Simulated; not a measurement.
# ThRhGe (BaPtSb type): from the first guess to the electronic structure, part 2 of 4

Task: find the zero-pressure cell of ThRhGe (BaPtSb type) and describe its electrons. The cell was built by placing the elements on the sites of a structure type; the runs don't test whether it is the stable form.

DFT LDA, scalar-relativistic, plane waves, PAW. Earlier steps stand in the parts before.

### 5 Stepping to 23.283 Å³/atom, shape and atoms relaxed (LDA, 6×6×4 mesh)

input.yaml

```yaml
crystal:
  lattice:
    - [4.360988955, 0.0, 0.0]
    - [-2.1804944775, 3.7767272207, 0.0]
    - [0.0, 0.0, 4.2409955305]
  atoms:
    - { symbol: Th, position: [0.0, 0.0, 0.0] }
    - { symbol: Rh, position: [0.6666666667, 0.3333333333, 0.5] }
    - { symbol: Ge, position: [0.3333333333, 0.6666666667, 0.5] }
basis:
  ecutwfc: 420
  ecutrho_ratio: 4
kpoints:
  mp_grid: { grid: [6, 6, 4] }
hamiltonian:
  xc: lda
scf:
  occupations: { method: gaussian, width: 0.05 }
output:
  forces: true
  stress: true
  eigenvalues: true
relax:
  f_tol: 0.04
  max_steps: 40
  cell: { stress_tol: 0.4, fix: [volume] }
```

Launch:

```console
$ dft run input.yaml --threads 4 --pin off --max-ram 4096MiB --backend cpu --events-out ev --progress --plain --runs-dir out
```

The log of the run:

```text
Warning: RAYON_NUM_THREADS=4 ignored (pool sized by the plan → 4); use --threads N
Engine: dft, aarch64-unknown-linux-gnu
Pseudopotentials: kind: paw
Pseudopotential: Th, paw, valence charge 12, recommended cutoff 420 eV (normal), Th.paw
Pseudopotential: Rh, paw, valence charge 17, recommended cutoff 420 eV (normal), Rh.paw
Pseudopotential: Ge, paw, valence charge 14, recommended cutoff 420 eV (normal), Ge.paw
Functional definition: SPW92
  exchange = slater_x
  correlation = pw_c
Crystal: 3 atoms, lattice volume = 69.850 Å³
Basis set: ecut = 420 eV, 1365 PW (Γ)
Bands: 26, of which v1, the nominal top of the filled ones, is band 22 counted from 1 (21 counted from 0)
Symmetry: 12 space group operations
Space group: P-6m2 (ITA 187), of the structure as read, at distance tolerance 4.1e-5 Å
k-points: 21 of 144 (time reversal used)
Non-local potential: Th, projectors of the file, l = 0: 3, l = 1: 2, l = 2: 2, l = 3: 3
Non-local potential: Rh, projectors of the file, l = 0: 3, l = 1: 2, l = 2: 2, l = 3: 1
Non-local potential: Ge, projectors of the file, l = 0: 2, l = 1: 2, l = 2: 3, l = 3: 1
PAW form: soft (Blöchl's): semilocal exchange-correlation on the pseudo side does not see the compensation charge
PAW frozen core: Th, regenerated for the run's functional, and the local potential with it (the file was generated under x = pbe(κ = 0.804, μ = 0.2195149727645171), c = pbe(β = 0.06672455060314922))
PAW frozen core: Rh, regenerated for the run's functional, and the local potential with it (the file was generated under x = pbe(κ = 0.804, μ = 0.2195149727645171), c = pbe(β = 0.06672455060314922))
PAW frozen core: Ge, regenerated for the run's functional, and the local potential with it (the file was generated under x = pbe(κ = 0.804, μ = 0.2195149727645171), c = pbe(β = 0.06672455060314922))
PAW one-centre angular grid: Th, 590 points (default); XC on 64 Gauss nodes
PAW one-centre angular grid: Rh, 590 points (default); XC on 64 Gauss nodes
PAW one-centre angular grid: Ge, 590 points (default); XC on 64 Gauss nodes
Initial density: superposition of atomic densities (neutral atoms: chi_scale 0, normalization atom), corrected by the library's trained network
Initial wavefunctions: pseudopotential atomic-orbital guess
Functional: x = slater, c = lda
SCF iter   1: F=—  HF=-23368.948164 eV  |F-HF|=—  |Δ(HF+E_count)|=         —  Δρ=7.85e-3  dr2=4.09e-2  ethr=1.77e-3  ⟨swp⟩=4.1  Hψ=1903  notcnv=0
preconditioner: auto → Kerker (q_TF=auto, 2.516 Å⁻¹)  [metal: Δε(μ)=0.042 eV  Ē_g=13.361 eV  σ=0.050 eV  W_gap=0.45  n_scr=20 (ndim 8)  ℏωp=25.5 eV  f_vac=0.000  D(μ)=3.34/eV (n_scr^D=26)]
SCF iter   2: F=—  HF=-23368.944112 eV  |F-HF|=—  |Δ(HF+E_count)|=   4.05e-3  Δρ=4.04e-3  dr2=1.07e-2  ethr=9.50e-5  ⟨swp⟩=2.1  Hψ=802  notcnv=0  defer=9
preconditioner: auto → Resta (q_TF=auto, 2.516 Å⁻¹)  ε∞=4.6  [insulator: Δε(μ)=0.052 eV  Ē_g=13.383 eV  σ=0.050 eV  W_gap=0.54  n_scr=20 (ndim 8)  ℏωp=25.5 eV  f_vac=0.000  D(μ)=3.23/eV (n_scr^D=26)  ε∞_Penn≈4.6]
SCF iter   3: F=—  HF=-23368.941822 eV  |F-HF|=—  |Δ(HF+E_count)|=   2.29e-3  Δρ=7.31e-4  dr2=4.73e-4  ethr=2.50e-5  ⟨swp⟩=2.0  Hψ=802  notcnv=0  defer=9
SCF iter   4: F=—  HF=-23368.941698 eV  |F-HF|=—  |Δ(HF+E_count)|=   1.24e-4  Δρ=2.26e-4  dr2=2.88e-5  ethr=1.10e-6  ⟨swp⟩=2.0  Hψ=881  notcnv=0  defer=9
SCF iter   5: F=—  HF=-23368.941697 eV  |F-HF|=—  |Δ(HF+E_count)|=   9.14e-7  Δρ=8.63e-5  dr2=4.89e-6  ethr=6.70e-8  ⟨swp⟩=2.0  Hψ=859  notcnv=0  defer=9
SCF iter   6: F=—  HF=-23368.941697 eV  |F-HF|=—  |Δ(HF+E_count)|=   5.63e-7  Δρ=1.85e-5  dr2=1.90e-7  ethr=1.14e-8  ⟨swp⟩=2.0  Hψ=861  notcnv=0  defer=9
SCF iter   7: F=-23368.941696 eV  HF=-23368.941697 eV  |F-HF|=1.19e-8  |Δ(HF+E_count)|=   3.18e-8  Δρ=4.51e-6  dr2=1.92e-8  ethr=2.33e-10  ⟨swp⟩=6.8  Hψ=2280  notcnv=0
SCF 1 converged in 7 iterations: F = -23368.941696 eV  dr2 = 1.92e-8
relax step   1: F+E_penalty+E_count = -23368.94169649 eV  Δ(F+E_penalty+E_count) = +0.000e0 eV  max|allowed force component| = 1.064e-16 eV/Å  Δτ_max = 0.0000 Å  P = -14.060 GPa  Ω = 69.850 Å³  fix = [volume]  reactions: volume -14.060 GPa  (7 SCF iters, dr2 threshold 1.00e-7 eV, accepted)
[... 12 lines left out ...]
relax step   2: F+E_penalty+E_count = -23368.94568684 eV  Δ(F+E_penalty+E_count) = -3.990e-3 eV  max|allowed force component| = 1.210e-16 eV/Å  Δτ_max = 0.0000 Å  P = -14.311 GPa  Ω = 69.850 Å³  energy of the carried Pulay correction = -1.926e-6 eV  fix = [volume]  reactions: volume -14.311 GPa  (6 SCF iters, dr2 threshold 3.00e-7 eV, accepted)
[... 11 lines left out ...]
relax step   3: F+E_penalty+E_count = -23368.94710062 eV  Δ(F+E_penalty+E_count) = -1.414e-3 eV  max|allowed force component| = 1.696e-17 eV/Å  Δτ_max = 0.0000 Å  P = -14.540 GPa  Ω = 69.850 Å³  energy of the carried Pulay correction = -3.704e-6 eV  fix = [volume]  reactions: volume -14.540 GPa  (6 SCF iters, dr2 threshold 3.00e-7 eV, accepted)
[... 16 lines left out ...]
relax step   4: F+E_penalty+E_count = -23368.94711945 eV  Δ(F+E_penalty+E_count) = -1.883e-5 eV  max|allowed force component| = 3.701e-17 eV/Å  Δτ_max = 0.0000 Å  P = -14.539 GPa  Ω = 69.850 Å³  fix = [volume]  reactions: volume -14.539 GPa  stress off target by 4.13e-2 GPa on what of the cell is left free  SCF on the basis re-selected at this cell (its energy is not comparable with the rows above)  (8 SCF iters)
basis re-selected at this cell: Δ(F+E_penalty+E_count) = -1.883e-5 eV, ΔP = +0.001 GPa vs the last step (what re-selecting the basis moved, of the pressure what is left beyond the Pulay correction that the steps carried, after the strain that the cell walked since its last selection, with what the two solves' SCF thresholds leave and, on support functions, any second-order correction that the steps lacked; it is no measure of the basis error at this ecutwfc). This SCF's stress stands 4.13e-2 GPa from its target on what of the cell is left free (relax.cell.stress_tol is 4.00e-1 GPa) and its largest allowed force component is 3.70e-17 eV/Å (relax.f_tol is 4.00e-2 eV/Å): within both
SCF converged after 8 iterations
Free energy (F): -23368.947119 eV
Harris-Foulkes:  -23368.947119 eV  (|F-HF|=0.00e0)
Internal energy: -23368.943820 eV  (E = F + TS)
E sigma→0 (E₀):  -23368.945470 eV
Entropy (-TS):   -0.003299 eV (-1.100 meV/atom)
Fermi energy:    13.889645 eV
--- Per-component energies (eV) ---
  E_band       = -305.518166
  E_kinetic    = 907.559414
  E_local      = -5147.251094  (includes V_loc(G=0)·N_el)
  E_nonlocal   = 945.100128
  E_hartree    = 2075.585426
  E_xc         = -680.274730
  E_vxc        = -519.820670  (∫ρ·V_xc dr)
  E_paw        = -17096.530276  (= ΣΔE_a)
  E_vpaw       = -642.277840  (= ΣTr[D̂ρ^β])
  E_aug_tail   = 0.001046  (compensation charges beyond the density's cutoff)
  E_ewald      = -4375.905421
  E_core_change = 2.771687  (= ΣΔE_core)
  E_smearing   = -0.003299  (= −TS)
  E_closure    = 0.000000  (closes the sum)
  Σ components = -23368.947119   (vs F -23368.947119, Δ=0.00e0)
--- Forces (eV/Å), atoms counted from 1 ---
  atom   1  Th    -0.00000000    -0.00000000     0.00000000
  atom   2  Rh     0.00000000     0.00000000     0.00000000
  atom   3  Ge     0.00000000     0.00000000    -0.00000000
  max |Σ_I F_I| component: 4.63e-17 eV/Å
--- Stress (GPa, compression-positive) ---
      -14.559950       0.000000      -0.000000
        0.000000     -14.559950      -0.000000
       -0.000000      -0.000000     -14.498024
  P = ⅓ Tr σ = -14.5393 GPa (-145.393 kbar)
--- Band table (eV; the first three rows and the last of 21) ---
  k-point 0: bands = ["-63.8270", "-31.8413", "-31.8413", "-31.7386", "-25.9470", "-10.0187", "-10.0052", "-10.0052", "-9.9793", "-9.9793", "-3.5987", "-3.5987", "-3.5529", "4.3834", "10.4040", "10.4040", "10.7017", "11.8775", "11.8775", "13.7571", "13.9663", "14.0460", "14.0460", "15.8679", "16.0416", "16.0416"]
[... 3 lines left out ...]
--- Relaxed structure (3 steps of the walk, 3 accepted, 1 SCFs on fresh bases) ---
  F+E_penalty+E_count = -23368.94711945 eV   max|allowed force component| = 3.701e-17 eV/Å   (the final SCF, on the basis selected at the relaxed cell)
  cell:  # Å, volume = 69.8503 Å³
    - [4.4036722575957965, -7.613764396205254e-33, 7.821692266149998e-19]
    - [-2.2018361287978983, 3.81369204501873, -3.9108461330749916e-19]
    - [7.606476944513082e-19, 7.933146695028663e-34, 4.1591808977987395]
  atoms:
    - { symbol: Th, position: [-3.081909062914097e-34, -4.986146446767289e-34, 3.7685829944341456e-35] }
    - { symbol: Rh, position: [0.6666666666666667, 0.33333333333333337, 0.5] }
    - { symbol: Ge, position: [0.33333333333333337, 0.6666666666666667, 0.5] }
```

Run time: 10 s. Hardware: 4 threads of Arm Neoverse N1, shared host; peak memory 0.45 GiB.

How the relaxation went:

| step | energy from step 1 (meV/atom) | largest force component (eV/Å) | pressure (GPa) | volume (Å³/atom) |
| --- | --- | --- | --- | --- |
| 1 | 0.0 | 0.000 | -14.06 | 23.283 |
| 2 | -1.3 | 0.000 | -14.31 | 23.283 |
| 3 | -1.8 | 0.000 | -14.54 | 23.283 |
| 4 | -1.8 | 0.000 | -14.54 | 23.283 |

Step 1 is the start. Step 4 repeats the geometry before it on a plane-wave basis chosen anew for the final cell, which leaves the energy as it was.

Result: volume 23.283 Å³/atom, pressure -14.54 GPa, no gap.

### 6 Volume 22.119 Å³/atom, shape and atoms relaxed (LDA, 6×6×4 mesh)

input.yaml: that of step 5 with these lines changed.

```diff
@@ -2,5 +2,5 @@
   lattice:
-    - [4.360988955, 0.0, 0.0]
-    - [-2.1804944775, 3.7767272207, 0.0]
-    - [0.0, 0.0, 4.2409955305]
+    - [4.3290193229, 0.0, 0.0]
+    - [-2.1645096614, 3.7490407071, 0.0]
+    - [0.0, 0.0, 4.0886726851]
   atoms:
```

Launch:

```console
$ dft run input.yaml --threads 4 --pin off --max-ram 4096MiB --backend cpu --events-out ev --progress --plain --runs-dir out
```

The log of the run:

```text
Warning: RAYON_NUM_THREADS=4 ignored (pool sized by the plan → 4); use --threads N
[... 8 set-up lines as earlier in the session ...]
Crystal: 3 atoms, lattice volume = 66.358 Å³
Basis set: ecut = 420 eV, 1279 PW (Γ)
Bands: 26, of which v1, the nominal top of the filled ones, is band 22 counted from 1 (21 counted from 0)
[... 1 set-up line as earlier in the session ...]
Space group: P-6m2 (ITA 187), of the structure as read, at distance tolerance 4.0e-5 Å
k-points: 21 of 144 (time reversal used)
[... 13 set-up lines as earlier in the session ...]
SCF iter   1: F=—  HF=-23369.222641 eV  |F-HF|=—  |Δ(HF+E_count)|=         —  Δρ=8.27e-3  dr2=3.95e-2  ethr=1.77e-3  ⟨swp⟩=4.3  Hψ=1925  notcnv=0
preconditioner: auto → Resta (q_TF=auto, 2.538 Å⁻¹)  ε∞=4.8  [insulator: Δε(μ)=0.063 eV  Ē_g=13.509 eV  σ=0.050 eV  W_gap=0.63  n_scr=20 (ndim 8)  ℏωp=26.2 eV  f_vac=0.000  D(μ)=2.24/eV (n_scr^D=20)  ε∞_Penn≈4.8]
SCF iter   2: F=—  HF=-23369.217824 eV  |F-HF|=—  |Δ(HF+E_count)|=   4.82e-3  Δρ=4.00e-3  dr2=7.60e-3  ethr=9.18e-5  ⟨swp⟩=2.3  Hψ=818  notcnv=0  defer=8
SCF iter   3: F=—  HF=-23369.216119 eV  |F-HF|=—  |Δ(HF+E_count)|=   1.71e-3  Δρ=8.24e-4  dr2=3.15e-4  ethr=1.77e-5  ⟨swp⟩=2.0  Hψ=803  notcnv=0  defer=8
SCF iter   4: F=—  HF=-23369.216043 eV  |F-HF|=—  |Δ(HF+E_count)|=   7.59e-5  Δρ=2.37e-4  dr2=2.44e-5  ethr=7.34e-7  ⟨swp⟩=2.0  Hψ=878  notcnv=0  defer=8
SCF iter   5: F=—  HF=-23369.216032 eV  |F-HF|=—  |Δ(HF+E_count)|=   1.10e-5  Δρ=9.91e-5  dr2=5.10e-6  ethr=5.67e-8  ⟨swp⟩=2.0  Hψ=850  notcnv=0  defer=8
SCF iter   6: F=—  HF=-23369.216032 eV  |F-HF|=—  |Δ(HF+E_count)|=   1.84e-7  Δρ=1.62e-5  dr2=1.29e-7  ethr=1.19e-8  ⟨swp⟩=2.6  Hψ=850  notcnv=0  defer=8
SCF iter   7: F=-23369.216032 eV  HF=-23369.216032 eV  |F-HF|=1.91e-9  |Δ(HF+E_count)|=   1.69e-8  Δρ=2.67e-6  dr2=4.26e-9  ethr=2.33e-10  ⟨swp⟩=6.2  Hψ=2149  notcnv=0
SCF 1 converged in 7 iterations: F = -23369.216032 eV  dr2 = 4.26e-9
relax step   1: F+E_penalty+E_count = -23369.21603177 eV  Δ(F+E_penalty+E_count) = +0.000e0 eV  max|allowed force component| = 7.093e-17 eV/Å  Δτ_max = 0.0000 Å  P = -9.885 GPa  Ω = 66.358 Å³  fix = [volume]  reactions: volume -9.885 GPa  (7 SCF iters, dr2 threshold 1.00e-7 eV, accepted)
[... 13 lines left out ...]
relax step   2: F+E_penalty+E_count = -23369.21894719 eV  Δ(F+E_penalty+E_count) = -2.915e-3 eV  max|allowed force component| = 6.168e-17 eV/Å  Δτ_max = 0.0000 Å  P = -10.176 GPa  Ω = 66.358 Å³  energy of the carried Pulay correction = -4.911e-6 eV  fix = [volume]  reactions: volume -10.176 GPa  (6 SCF iters, dr2 threshold 3.00e-7 eV, accepted)
[... 12 lines left out ...]
relax step   3: F+E_penalty+E_count = -23369.21896137 eV  Δ(F+E_penalty+E_count) = -1.419e-5 eV  max|allowed force component| = 4.009e-17 eV/Å  Δτ_max = 0.0000 Å  P = -10.176 GPa  Ω = 66.358 Å³  fix = [volume]  reactions: volume -10.176 GPa  stress off target by 7.05e-2 GPa on what of the cell is left free  SCF on the basis re-selected at this cell (its energy is not comparable with the rows above)  (6 SCF iters)
basis re-selected at this cell: Δ(F+E_penalty+E_count) = -1.419e-5 eV, ΔP = +0.000 GPa vs the last step (what re-selecting the basis moved, of the pressure what is left beyond the Pulay correction that the steps carried, after the strain that the cell walked since its last selection, with what the two solves' SCF thresholds leave and, on support functions, any second-order correction that the steps lacked; it is no measure of the basis error at this ecutwfc). This SCF's stress stands 7.05e-2 GPa from its target on what of the cell is left free (relax.cell.stress_tol is 4.00e-1 GPa) and its largest allowed force component is 4.01e-17 eV/Å (relax.f_tol is 4.00e-2 eV/Å): within both
SCF converged after 6 iterations
Free energy (F): -23369.218961 eV
Harris-Foulkes:  -23369.218961 eV  (|F-HF|=0.00e0)
Internal energy: -23369.215670 eV  (E = F + TS)
E sigma→0 (E₀):  -23369.217315 eV
Entropy (-TS):   -0.003292 eV (-1.097 meV/atom)
Fermi energy:    14.792355 eV
--- Per-component energies (eV) ---
  E_band       = -268.689228
  E_kinetic    = 911.213282
  E_local      = -5019.705650  (includes V_loc(G=0)·N_el)
  E_nonlocal   = 945.530751
  E_hartree    = 2029.385421
  E_xc         = -682.007528
  E_vxc        = -522.064294  (∫ρ·V_xc dr)
  E_paw        = -17096.693251  (= ΣΔE_a)
  E_vpaw       = -642.435319  (= ΣTr[D̂ρ^β])
  E_aug_tail   = 0.001087  (compensation charges beyond the density's cutoff)
  E_ewald      = -4459.711468
  E_core_change = 2.771687  (= ΣΔE_core)
  E_smearing   = -0.003292  (= −TS)
  E_closure    = 0.000000  (closes the sum)
  Σ components = -23369.218961   (vs F -23369.218961, Δ=0.00e0)
--- Forces (eV/Å), atoms counted from 1 ---
  atom   1  Th     0.00000000    -0.00000000     0.00000000
  atom   2  Rh     0.00000000     0.00000000     0.00000000
  atom   3  Ge    -0.00000000     0.00000000     0.00000000
  max |Σ_I F_I| component: 9.25e-18 eV/Å
--- Stress (GPa, compression-positive) ---
      -10.140598       0.000000      -0.000000
       -0.000000     -10.140598       0.000000
       -0.000000       0.000000     -10.246353
  P = ⅓ Tr σ = -10.1758 GPa (-101.758 kbar)
--- Band table (eV; the first three rows and the last of 21) ---
  k-point 0: bands = ["-63.0106", "-31.0376", "-31.0376", "-30.9236", "-24.8623", "-9.1308", "-9.1174", "-9.1174", "-9.0934", "-9.0934", "-2.5545", "-2.5545", "-2.4905", "5.0544", "11.0984", "11.0984", "11.3913", "12.6329", "12.6329", "14.5790", "14.8744", "14.8744", "14.9579", "16.9064", "17.0943", "17.0943"]
[... 3 lines left out ...]
--- Relaxed structure (2 steps of the walk, 2 accepted, 1 SCFs on fresh bases) ---
  F+E_penalty+E_count = -23369.21896137 eV   max|allowed force component| = 4.009e-17 eV/Å   (the final SCF, on the basis selected at the relaxed cell)
  cell:  # Å, volume = 66.3578 Å³
    - [4.350239557541409, -2.9009003447592303e-11, 2.6064975643764354e-30]
    - [-2.175119778745582, 3.767417969393341, -3.383916246755397e-19]
    - [8.428447507700087e-34, -3.6904709784852014e-19, 4.048881321436711]
  atoms:
    - { symbol: Th, position: [1.7816021557950228e-34, 3.995543471984687e-35, 5.7244490895542445e-36] }
    - { symbol: Rh, position: [0.6666666666666667, 0.33333333333333326, 0.49999999999999994] }
    - { symbol: Ge, position: [0.33333333333333337, 0.6666666666666666, 0.49999999999999994] }
```

It took 6.9 s on 4 threads of Arm Neoverse N1, shared host; peak memory 0.45 GiB.

Step by step:

| step | energy from step 1 (meV/atom) | largest force component (eV/Å) | pressure (GPa) | volume (Å³/atom) |
| --- | --- | --- | --- | --- |
| 1 | 0.0 | 0.000 | -9.88 | 22.119 |
| 2 | -1.0 | 0.000 | -10.18 | 22.119 |
| 3 | -1.0 | 0.000 | -10.18 | 22.119 |

Step 1 is the start. Step 3 repeats the geometry before it on a plane-wave basis chosen anew for the final cell, which leaves the energy as it was.

This gives: volume 22.119 Å³/atom, pressure -10.18 GPa, a metal on this mesh.

(Continued in part 3 of 4.)
